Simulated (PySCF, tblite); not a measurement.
# C₅H₁₆P₂Si: deprotonation, part 3 of 4

tblite 0.8.0 and PySCF 2.14.0. Atoms count from 0. The steps go on from the part before.

### Step 14. Relaxing the molecule with GFN2-xTB

This step treats C5H15P2Si−, `[CH2-][Si@H](C)P(C)CCP`.

What the job is given:

```
{"job": {"kind": "relax", "xc": "GFN2-xTB", "basis": "xTB"}, "charge": -1, "multiplicity": 1}
C     -3.355400    -0.086100     0.310300
Si    -1.672100    -0.735500    -0.213600
C     -1.427900    -2.527300     0.462000
P     -0.116500     0.566400     0.796500
C     -0.367100     2.103800    -0.147500
C      1.373500    -0.114000    -0.083000
C      2.654500     0.621200     0.337800
P      4.158100    -0.118900    -0.485700
H     -3.543500     0.904800    -0.088400
H     -4.171700    -0.733900    -0.035800
H     -1.579400    -0.762600    -1.675900
H     -2.257100    -3.166300     0.108700
H     -0.519000    -2.954900     0.147300
H     -1.447400    -2.540300     1.536000
H     -0.284200     1.945300    -1.228500
H     -1.360700     2.498400     0.085700
H      0.370100     2.859500     0.149100
H      1.466700    -1.183700     0.174700
H      1.241400    -0.026600    -1.148400
H      2.802800     0.519700     1.438400
H      2.582000     1.692100     0.115900
H      5.001200     0.933500    -0.188000
H      3.874100     0.416200    -1.728900
```

Log:

```text
step      E/eV     max force
  0    -686.36828    3.010
  1    -686.55921    1.354
  2    -686.62192    1.053
  3    -686.66841    0.837
  4    -686.72510    0.661
  5    -686.76201    0.593
  6    -686.80061    0.641
  7    -686.83239    0.714
  8    -686.86391    0.635
  9    -686.88729    0.469
 10    -686.90312    0.283
 11    -686.90975    0.172
 12    -686.91270    0.190
 13    -686.91543    0.146
 14    -686.91748    0.145
 15    -686.91914    0.130
 16    -686.92072    0.140
 17    -686.92244    0.160
 18    -686.92449    0.139
 19    -686.92704    0.182
 20    -686.92991    0.176
 21    -686.93244    0.131
 22    -686.93407    0.091
 23    -686.93510    0.080
 24    -686.93592    0.096
 25    -686.93667    0.076
 26    -686.93739    0.061
 27    -686.93804    0.066
 28    -686.93864    0.067
 29    -686.93917    0.074
 30    -686.93966    0.061
 31    -686.94013    0.060
 32    -686.94065    0.066
 33    -686.94127    0.068
 34    -686.94210    0.107
 35    -686.94319    0.131
 36    -686.94440    0.115
 37    -686.94540    0.073
 38    -686.94596    0.046
 39    -686.94625    0.040
 40    -686.94650    0.052
 41    -686.94677    0.041
 42    -686.94701    0.036
 43    -686.94721    0.038
 44    -686.94737    0.042
 45    -686.94754    0.043
 46    -686.94769    0.027
 47    -686.94781    0.021
 48    -686.94789    0.025
 49    -686.94799    0.036
 50    -686.94816    0.041
 51    -686.94838    0.038
 52    -686.94860    0.029
 53    -686.94872    0.025
 54    -686.94879    0.018
 55    -686.94885    0.021
 56    -686.94893    0.023
 57    -686.94900    0.021
 58    -686.94908    0.017
 59    -686.94917    0.023
 60    -686.94930    0.036
 61    -686.94947    0.042
 62    -686.94964    0.030
 63    -686.94976    0.023
 64    -686.94985    0.021
 65    -686.94995    0.033
 66    -686.95011    0.044
 67    -686.95033    0.043
 68    -686.95060    0.044
 69    -686.95085    0.033
 70    -686.95102    0.031
 71    -686.95114    0.032
 72    -686.95123    0.025
 73    -686.95132    0.022
 74    -686.95138    0.018
 75    -686.95143    0.019
 76    -686.95148    0.015
 77    -686.95154    0.021
 78    -686.95160    0.018
 79    -686.95164    0.013
 80    -686.95166    0.010
```

Step by step: (not every step is listed)

```tsv
step	energy from step 0 (eV)	largest force (eV/Å)
0	0.0000	3.0098
1	-0.1909	1.3544
2	-0.2536	1.0532
3	-0.3001	0.8374
4	-0.3568	0.6614
5	-0.3937	0.5933
6	-0.4323	0.6410
7	-0.4641	0.7144
8	-0.4956	0.6345
14	-0.5492	0.1446
20	-0.5616	0.1765
26	-0.5691	0.0606
32	-0.5724	0.0659
38	-0.5777	0.0456
44	-0.5791	0.0415
50	-0.5799	0.0413
56	-0.5806	0.0230
62	-0.5814	0.0301
68	-0.5823	0.0435
74	-0.5831	0.0179
75	-0.5831	0.0193
76	-0.5832	0.0149
77	-0.5833	0.0210
78	-0.5833	0.0180
79	-0.5834	0.0127
80	-0.5834	0.0095
```

Close pairs (by a distance rule), those that changed most:

```tsv
bond	before (Å)	after (Å)	change (Å)
Si1–H10	1.465	1.551	+0.085
C0–Si1	1.879	1.801	-0.078
C2–H12	1.053	1.088	+0.035
Si1–P3	2.266	2.297	+0.031
P3–C4	1.821	1.850	+0.028
C6–H19	1.115	1.095	-0.020
C5–H18	1.077	1.097	+0.020
Si1–C2	1.930	1.911	-0.019
```

The next job starts from the end point, and lists it.

### Step 15. Harmonic vibrations with GFN2-xTB

What the job is given:

```
{"job": {"kind": "ir", "xc": "GFN2-xTB", "basis": "xTB"}, "charge": -1, "multiplicity": 1}
C     -3.296100    -0.034168     0.352165
Si    -1.717717    -0.706365    -0.195854
C     -1.537145    -2.520698     0.377298
P     -0.109114     0.535178     0.874841
C     -0.396409     2.008030    -0.206502
C      1.404574    -0.132104    -0.001611
C      2.658977     0.642265     0.380916
P      4.160322    -0.016656    -0.496924
H     -3.445142     1.037738     0.199008
H     -4.173437    -0.571692    -0.016185
H     -0.995164    -0.841952    -1.561156
H     -2.330932    -3.096538    -0.090992
H     -0.589867    -2.978734     0.101376
H     -1.655765    -2.613444     1.451369
H     -0.384625     1.723394    -1.258890
H     -1.383343     2.389731     0.043839
H      0.341228     2.792962    -0.026475
H      1.511389    -1.180857     0.292895
H      1.251637    -0.098752    -1.087305
H      2.838201     0.550089     1.456996
H      2.543904     1.704471     0.146814
H      4.954914     1.119844    -0.327965
H      3.771860     0.398867    -1.769063
```

Log:

```text
mode    cm-1     km/mol
  1      31.9      2.95
  2      55.8      1.50
  3      66.7      1.34
  4      68.6      1.97
  5      96.0      0.02
  6     133.0      0.33
  7     170.5     12.75
  8     177.0      0.29
  9     188.8      2.76
 10     195.7      2.76
 11     215.4      1.47
 12     241.5      1.68
 13     248.4      6.49
 14     307.0      6.08
 15     331.6      7.84
 16     421.7     82.43
 17     667.4     43.00
 18     685.2      8.03
 19     696.4     27.14
 20     699.4     38.20
 21     711.1    117.26
 22     721.9      9.67
 23     730.8     55.94
 24     734.7     49.21
 25     770.4      6.50
 26     801.5     54.83
 27     827.6     16.22
 28     834.7     45.79
 29     874.0      7.13
 30     891.0      1.39
 31     894.3    228.30
 32     946.4     22.99
 33     983.1    162.25
 34    1045.5      3.72
 35    1075.2      2.90
 36    1152.4     17.30
 37    1166.5     24.00
 38    1234.8      1.16
 39    1250.4      6.68
 40    1318.2      6.95
 41    1370.8      1.83
 42    1440.8      3.07
 43    1450.7      1.98
 44    1464.9     12.48
 45    1470.5     12.28
 46    1481.2      7.76
 47    1507.4    481.89
 48    1528.8      5.48
 49    1544.2      4.35
 50    2232.1    152.92
 51    2320.3    208.20
 52    2880.7     22.37
 53    2902.9    162.85
 54    2903.4    231.74
 55    2923.2     14.55
 56    2936.2      2.09
 57    2937.4     19.48
 58    2944.3     76.12
 59    2960.8     26.63
 60    2997.4     94.90
 61    3021.3    127.69
 62    3022.4     17.66
 63    3044.1     53.15
ZPE 466.234  H(298)-E 505.818  G(298)-E 362.216 kJ/mol  S 481.64 J/(mol K)
```

The strongest bands and the atoms that carry them (share of the mass-weighted mode):

```tsv
cm⁻¹	km/mol	atoms
894	228.3	H9 30 %, H8 26 %, C0 11 %, H10 10 %
983	162.2	C0 43 %, Si1 36 %
1507	481.9	H10 91 %
2232	152.9	H21 69 %, H22 28 %
2320	208.2	H22 69 %, H21 27 %
2903	162.8	H8 78 %, H9 13 %
2903	231.7	H9 80 %, H8 15 %
3021	127.7	H11 88 %
```

### Step 16. Single point (C₅H₁₅P₂Si−, [CH2-][Si@H](C)P(C)CCP): M06-2X/ma-def2-SVP

Geometry: GFN2-xTB.

Settings changed since step 15:

```diff
@@ -1,2 +1,2 @@
-{"job": {"kind": "ir", "xc": "GFN2-xTB", "basis": "xTB"}, "charge": -1, "multiplicity": 1}
+{"job": {"kind": "sp", "xc": "M06-2X", "basis": "ma-def2-SVP", "grid": 3}, "charge": -1, "multiplicity": 1}
 C     -3.296100    -0.034168     0.352165
```

Log:

```text
coarse grid: 82216 points
cycle   1  E = -1171.0318647299  dE =  6.292e-01  |g| = 5.528e-01  |ddm| = 5.033e+00
cycle   2  E = -1170.9950662427  dE =  3.680e-02  |g| = 6.587e-01  |ddm| = 6.712e+00
cycle   3  E = -1171.1353087553  dE = -1.402e-01  |g| = 8.828e-02  |ddm| = 5.815e+00
cycle   4  E = -1171.1374099494  dE = -2.101e-03  |g| = 4.273e-02  |ddm| = 2.826e-01
cycle   5  E = -1171.1379486241  dE = -5.387e-04  |g| = 5.110e-03  |ddm| = 1.699e-01
cycle   6  E = -1171.1379584016  dE = -9.778e-06  |g| = 2.629e-03  |ddm| = 4.053e-02
final grid: 275256 points
cycle   7  E = -1171.1374368789  dE = -9.147e-06  |g| = 2.697e-03  |ddm| = 3.685e-02
cycle   8  E = -1171.1374370413  dE = -1.624e-07  |g| = 2.738e-03  |ddm| = 9.778e-03
cycle   9  E = -1171.1374391093  dE = -2.068e-06  |g| = 2.850e-04  |ddm| = 4.602e-03
cycle  10  E = -1171.1374391340  dE = -2.472e-08  |g| = 1.227e-04  |ddm| = 1.176e-03
cycle  11  E = -1171.1374391398  dE = -5.778e-09  |g| = 3.877e-05  |ddm| = 6.564e-04
converged SCF energy = -1171.1374391398
```

Wall time 50 s (1 thread of Intel Xeon Platinum 8488C, shared host); peak memory 0.79 GiB.

### Step 17. Geometry optimisation with GFN2-xTB

This step treats C₅H₁₅P₂Si−, `C[SiH](C)P(C)[CH-]CP`.

What the job is given:

```
{"job": {"kind": "relax", "xc": "GFN2-xTB", "basis": "xTB"}, "charge": -1, "multiplicity": 1}
C     -3.355400    -0.086100     0.310300
Si    -1.672100    -0.735500    -0.213600
C     -1.427900    -2.527300     0.462000
P     -0.116500     0.566400     0.796500
C     -0.367100     2.103800    -0.147500
C      1.373500    -0.114000    -0.083000
C      2.654500     0.621200     0.337800
P      4.158100    -0.118900    -0.485700
H     -3.446200    -0.023900     1.395400
H     -3.561800     0.908900    -0.081800
H     -4.169300    -0.735200    -0.048000
H     -1.581000    -0.765300    -1.669200
H     -2.259800    -3.157200     0.125500
H     -0.500400    -2.959200     0.121800
H     -1.462300    -2.521500     1.545400
H     -0.283100     1.930200    -1.208100
H     -1.353200     2.502700     0.067700
H      0.365400     2.841900     0.142600
H      1.241400    -0.026600    -1.148400
H      2.802800     0.519700     1.438400
H      2.582000     1.692100     0.115900
H      5.001200     0.933500    -0.188000
H      3.874100     0.416200    -1.728900
```

Log:

```text
step      E/eV     max force
  0    -686.41026    2.479
  1    -686.62637    1.538
  2    -686.72755    0.753
  3    -686.75368    0.659
  4    -686.77358    0.230
  5    -686.77983    0.189
  6    -686.78657    0.192
  7    -686.79132    0.234
  8    -686.79769    0.264
  9    -686.80476    0.254
 10    -686.81192    0.222
 11    -686.81782    0.197
 12    -686.82242    0.187
 13    -686.82625    0.164
 14    -686.83000    0.143
 15    -686.83314    0.148
 16    -686.83571    0.139
 17    -686.83835    0.151
 18    -686.84177    0.166
 19    -686.84626    0.168
 20    -686.85091    0.163
 21    -686.85450    0.132
 22    -686.85695    0.112
 23    -686.85888    0.095
 24    -686.86114    0.133
 25    -686.86393    0.141
 26    -686.86674    0.124
 27    -686.86920    0.128
 28    -686.87145    0.109
 29    -686.87368    0.112
 30    -686.87610    0.121
 31    -686.87872    0.140
 32    -686.88137    0.119
 33    -686.88392    0.121
 34    -686.88630    0.115
 35    -686.88836    0.116
 36    -686.89030    0.159
 37    -686.89251    0.166
 38    -686.89518    0.132
 39    -686.89791    0.113
 40    -686.90006    0.095
 41    -686.90164    0.096
 42    -686.90310    0.095
 43    -686.90461    0.089
 44    -686.90584    0.068
 45    -686.90669    0.058
 46    -686.90747    0.064
 47    -686.90847    0.071
 48    -686.90986    0.097
 49    -686.91152    0.113
 50    -686.91323    0.128
 51    -686.91486    0.109
 52    -686.91643    0.105
 53    -686.91785    0.094
 54    -686.91933    0.097
 55    -686.92072    0.123
 56    -686.92253    0.118
 57    -686.92444    0.086
 58    -686.92585    0.065
 59    -686.92665    0.058
 60    -686.92714    0.061
 61    -686.92757    0.050
 62    -686.92792    0.043
 63    -686.92812    0.028
 64    -686.92829    0.047
 65    -686.92856    0.047
 66    -686.92914    0.067
 67    -686.92970    0.069
 68    -686.93022    0.046
 69    -686.93066    0.049
 70    -686.93121    0.063
 71    -686.93193    0.078
 72    -686.93268    0.072
 73    -686.93327    0.058
 74    -686.93377    0.054
 75    -686.93433    0.072
 76    -686.93500    0.096
 77    -686.93560    0.074
 78    -686.93597    0.033
 79    -686.93622    0.033
 80    -686.93650    0.040
 81    -686.93690    0.055
 82    -686.93738    0.043
 83    -686.93784    0.041
 84    -686.93823    0.040
 85    -686.93860    0.063
 86    -686.93898    0.061
 87    -686.93935    0.039
 88    -686.93971    0.053
 89    -686.94004    0.037
 90    -686.94035    0.046
 91    -686.94059    0.034
 92    -686.94081    0.029
 93    -686.94097    0.024
 94    -686.94108    0.023
 95    -686.94120    0.025
 96    -686.94136    0.028
 97    -686.94154    0.030
 98    -686.94171    0.027
 99    -686.94183    0.023
100    -686.94193    0.021
101    -686.94203    0.020
102    -686.94211    0.019
103    -686.94218    0.018
104    -686.94224    0.017
105    -686.94230    0.015
106    -686.94235    0.012
107    -686.94239    0.011
108    -686.94243    0.014
109    -686.94249    0.022
110    -686.94262    0.032
111    -686.94286    0.039
112    -686.94318    0.034
113    -686.94351    0.030
114    -686.94374    0.030
115    -686.94390    0.033
116    -686.94408    0.033
117    -686.94429    0.036
118    -686.94452    0.035
119    -686.94474    0.032
120    -686.94498    0.035
121    -686.94525    0.034
122    -686.94550    0.039
123    -686.94574    0.037
124    -686.94589    0.027
125    -686.94602    0.017
126    -686.94608    0.019
127    -686.94618    0.023
128    -686.94625    0.027
129    -686.94635    0.028
130    -686.94646    0.022
131    -686.94656    0.018
132    -686.94664    0.018
133    -686.94670    0.014
134    -686.94676    0.014
135    -686.94680    0.015
136    -686.94684    0.016
137    -686.94690    0.015
138    -686.94696    0.017
139    -686.94703    0.018
140    -686.94708    0.016
141    -686.94712    0.013
142    -686.94716    0.012
143    -686.94719    0.014
144    -686.94723    0.014
145    -686.94726    0.012
146    -686.94729    0.013
147    -686.94734    0.014
148    -686.94739    0.022
149    -686.94747    0.026
150    -686.94755    0.022
151    -686.94763    0.017
152    -686.94767    0.016
153    -686.94770    0.017
154    -686.94774    0.017
155    -686.94780    0.023
156    -686.94789    0.030
157    -686.94800    0.028
158    -686.94811    0.020
159    -686.94818    0.017
160    -686.94823    0.014
161    -686.94829    0.016
162    -686.94834    0.014
163    -686.94839    0.013
164    -686.94842    0.012
165    -686.94845    0.011
166    -686.94849    0.012
167    -686.94853    0.015
168    -686.94857    0.015
169    -686.94861    0.015
170    -686.94865    0.014
171    -686.94867    0.011
172    -686.94870    0.009
```

Along the way: (not every step is listed)

```tsv
step	energy from step 0 (eV)	largest force (eV/Å)
0	0.0000	2.4785
1	-0.2161	1.5379
2	-0.3173	0.7534
3	-0.3434	0.6586
4	-0.3633	0.2298
5	-0.3696	0.1887
6	-0.3763	0.1916
7	-0.3811	0.2340
8	-0.3874	0.2644
23	-0.4486	0.0954
38	-0.4849	0.1318
53	-0.5076	0.0945
68	-0.5200	0.0463
83	-0.5276	0.0405
98	-0.5314	0.0270
113	-0.5332	0.0302
128	-0.5360	0.0270
143	-0.5369	0.0143
158	-0.5379	0.0195
167	-0.5383	0.0148
168	-0.5383	0.0151
169	-0.5384	0.0149
170	-0.5384	0.0141
171	-0.5384	0.0110
172	-0.5384	0.0094
```

Close pairs (by a distance rule), those that changed most:

```tsv
bond	before (Å)	after (Å)	change (Å)
P3–C5	1.859	1.761	-0.099
P3–C4	1.821	1.902	+0.081
C0–Si1	1.879	1.922	+0.043
P7–H21	1.381	1.417	+0.036
Si1–H11	1.459	1.493	+0.034
Si1–P3	2.266	2.234	-0.032
C5–C6	1.536	1.504	-0.032
C6–P7	1.867	1.843	-0.025
```

The final coordinates are the input of the step that follows.

### Step 18. Harmonic vibrations with GFN2-xTB

What the job is given:

```
{"job": {"kind": "ir", "xc": "GFN2-xTB", "basis": "xTB"}, "charge": -1, "multiplicity": 1}
C     -3.344140    -0.283351     0.414268
Si    -1.551287    -0.541437    -0.227938
C     -1.032767    -2.296741     0.306672
P     -0.061628     0.859934     0.669830
C     -0.755044     2.415677    -0.177153
C      1.374584     0.293669    -0.176463
C      2.706308     0.678305     0.407510
P      3.673716    -0.784861    -0.156723
H     -3.353270    -0.142324     1.490649
H     -3.809011     0.588744    -0.035600
H     -3.965390    -1.144174     0.185949
H     -1.738030    -0.617648    -1.707488
H     -1.555911    -3.071463    -0.246460
H      0.033808    -2.413111     0.145829
H     -1.224602    -2.451299     1.364478
H     -0.627210     2.330865    -1.256731
H     -1.811163     2.542186     0.054194
H     -0.202018     3.287917     0.175188
H      1.324449     0.494843    -1.256752
H      2.669974     0.667048     1.500624
H      3.191665     1.613439     0.082972
H      4.998391    -0.283030    -0.186565
H      3.555362    -0.477406    -1.513209
```

Log:

```text
mode    cm-1     km/mol
  1      21.5      0.01
  2      36.9      2.87
  3      73.3      6.42
  4      82.5     13.67
  5      92.7     19.69
  6     100.0      0.90
  7     113.9      1.34
  8     131.5      8.16
  9     156.5      7.95
 10     183.4     11.17
 11     198.4      3.90
 12     221.2      4.20
 13     263.5      5.48
 14     277.3      1.06
 15     331.2      2.09
 16     479.1      7.57
 17     558.2     93.61
 18     600.2    249.96
 19     621.0     19.84
 20     644.3     40.61
 21     678.3     44.59
 22     682.9     13.02
 23     714.2     44.41
 24     733.8     30.80
 25     787.6      9.37
 26     799.6      2.98
 27     816.4    153.30
 28     823.2    113.59
 29     831.5     83.49
 30     833.5     81.70
 31     850.7    230.01
 32     856.1     57.06
 33     967.1     65.29
 34    1059.9     92.80
 35    1082.3     46.34
 36    1141.9    136.74
 37    1192.9     73.21
 38    1267.5      3.84
 39    1287.1     12.57
 40    1355.3      3.46
 41    1359.0      1.17
 42    1433.6      9.37
 43    1469.3      1.96
 44    1482.6      0.20
 45    1493.8      1.72
 46    1501.1      1.20
 47    1512.2      0.96
 48    1516.3      0.96
 49    1978.7    376.56
 50    2064.9    648.34
 51    2260.9    192.53
 52    2749.2    130.47
 53    2803.7    105.96
 54    2929.8     31.18
 55    2960.0     47.47
 56    2965.5     31.41
 57    2983.2     69.30
 58    3021.4     24.68
 59    3027.6    106.72
 60    3031.0     24.98
 61    3033.7     58.84
 62    3038.4     45.14
 63    3049.5     21.11
ZPE 464.234  H(298)-E 505.397  G(298)-E 357.685 kJ/mol  S 495.43 J/(mol K)
```

The strongest bands and the atoms that carry them (share of the mass-weighted mode):

```tsv
cm⁻¹	km/mol	atoms
600	250.0	H11 82 %
816	153.3	H22 20 %, C6 16 %, H16 13 %
851	230.0	H12 21 %, H10 15 %, H13 10 %, Si1 10 %
1142	136.7	H20 44 %, H19 33 %, C6 16 %
1979	376.6	H11 97 %
2065	648.3	H21 96 %
2261	192.5	H22 95 %
2749	130.5	H20 91 %
```

(Continued in part 4 of 4.)
